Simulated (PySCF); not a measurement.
**UCAM-B3LYP/ccECP-aug-cc-pVDZ (core potential) run of AlOF2 (SMILES [O][Al]([F])[F])**

What is the vertical ionisation energy of AlOF2 at UCAM-B3LYP/ccECP-aug-cc-pVDZ (core potential)? The job is set up through a Python script.

Program for the calculation: PySCF 2.14.0.

**1. The structure to begin with**

AlOF2 has 4 atoms, charge 0, and is taken as a doublet. As SMILES, `[O][Al]([F])[F]`. The shape is that of a PBE0-D4/def2-TZVP optimisation.

Bond lengths: O1–Al2 1.725 Å, Al2–F3 1.631 Å, Al2–F4 1.631 Å. Angles: O1–Al2–F3 119.0°, O1–Al2–F4 119.0°, F3–Al2–F4 122.1°.

**2. The energy at UCAM-B3LYP/ccECP-aug-cc-pVDZ (core potential)**

Contents of input.py:

```python
from pyscf import gto, dft

system = gto.Mole()
system.atom = '''
O    0.682900  -0.910900   1.260000
Al  -0.000600   0.004300  -0.032400
F   -1.477200  -0.401600  -0.592500
F    0.850400   1.247900  -0.655300
'''
system.max_memory = 1860
system.spin = 1
system.basis = 'ccecp-aug-cc-pvdz'
system.verbose = 3
system.ecp = 'ccecp'
system.build()

mf = dft.UKS(system, xc='cam-b3lyp')
mf.grids.level = 4
mf.conv_tol = 1e-10
mf.kernel()
if not mf.converged:
    mf = mf.newton().run(mf.mo_coeff, mf.mo_occ)

energy = mf.e_tot
print('E(%s) = %.9f' % ('CAM-B3LYP', energy))
```

On the command line:

```console
$ OMP_NUM_THREADS=1 python input.py
```

What it wrote:

```text
WARN: HOMO -0.467784034985117 >= LUMO -0.467784034985116

converged SCF energy = -66.7582597550849  <S^2> = 0.75321029  2S+1 = 2.0032077
E(CAM-B3LYP) = -66.758259755
```

Wall time 45 s (1 thread of Arm Neoverse V1, shared host); peak memory 0.43 GiB.

**3. The singlet cation, same level**

Contents of input.py:

```python
from pyscf import gto, dft

mol = gto.M(
    atom='O 0.682900 -0.910900 1.260000; Al -0.000600 0.004300 -0.032400; F -1.477200 -0.401600 -0.592500; F 0.850400 1.247900 -0.655300',
    charge=1,
    max_memory=1860,
    ecp={'O': 'ccecp', 'Al': 'ccecp', 'F': 'ccecp'},
    basis='ccecp-aug-cc-pvdz',
    verbose=3,
)

calc0 = dft.RKS(mol)
calc0.xc = 'cam-b3lyp'
calc0.conv_tol = 1e-10
calc0.grids.level = 4
calc0.kernel()
if not calc0.converged:
    calc0 = calc0.newton().run(calc0.mo_coeff, calc0.mo_occ)

e_tot = calc0.e_tot
print('E(%s) = %.9f' % ('CAM-B3LYP', e_tot))
```

On the command line:

```console
$ OMP_NUM_THREADS=1 python input.py
```

What it wrote:

```text
converged SCF energy = -66.2005526674332
E(CAM-B3LYP) = -66.200552667
```

Wall time 61 s (1 thread of Arm Neoverse V1, shared host); peak memory 0.41 GiB.

**4. Outcome**

Level: UCAM-B3LYP/ccECP-aug-cc-pVDZ (core potential).

| quantity | value |
| --- | --- |
| doublet AlOF2: total energy | -66.75826 Eh |
| doublet AlOF2: dipole moment | 0.17 D |
| doublet AlOF2: HOMO energy (highest over α and β) | -11.38 eV |
| doublet AlOF2: LUMO energy (lowest over α and β) | -3.74 eV |
| doublet AlOF2: ⟨S²⟩ | 0.753 |
| singlet cation: total energy | -66.20055 Eh |
| singlet cation: HOMO energy | -20.42 eV |
| singlet cation: LUMO energy | -16.07 eV |
| singlet cation: HOMO–LUMO gap | 4.35 eV |
| vertical ionisation energy (to the singlet cation) | 15.176 eV |

The vertical ionisation energy comes to 15.18 eV (1464 kJ/mol). Only the singlet of the ionised species was computed; a triplet could lie lower. Mulliken charges (doublet AlOF2) run from -0.50 on F3 to +1.43 on Al2; in a basis this large or diffuse they mean little.
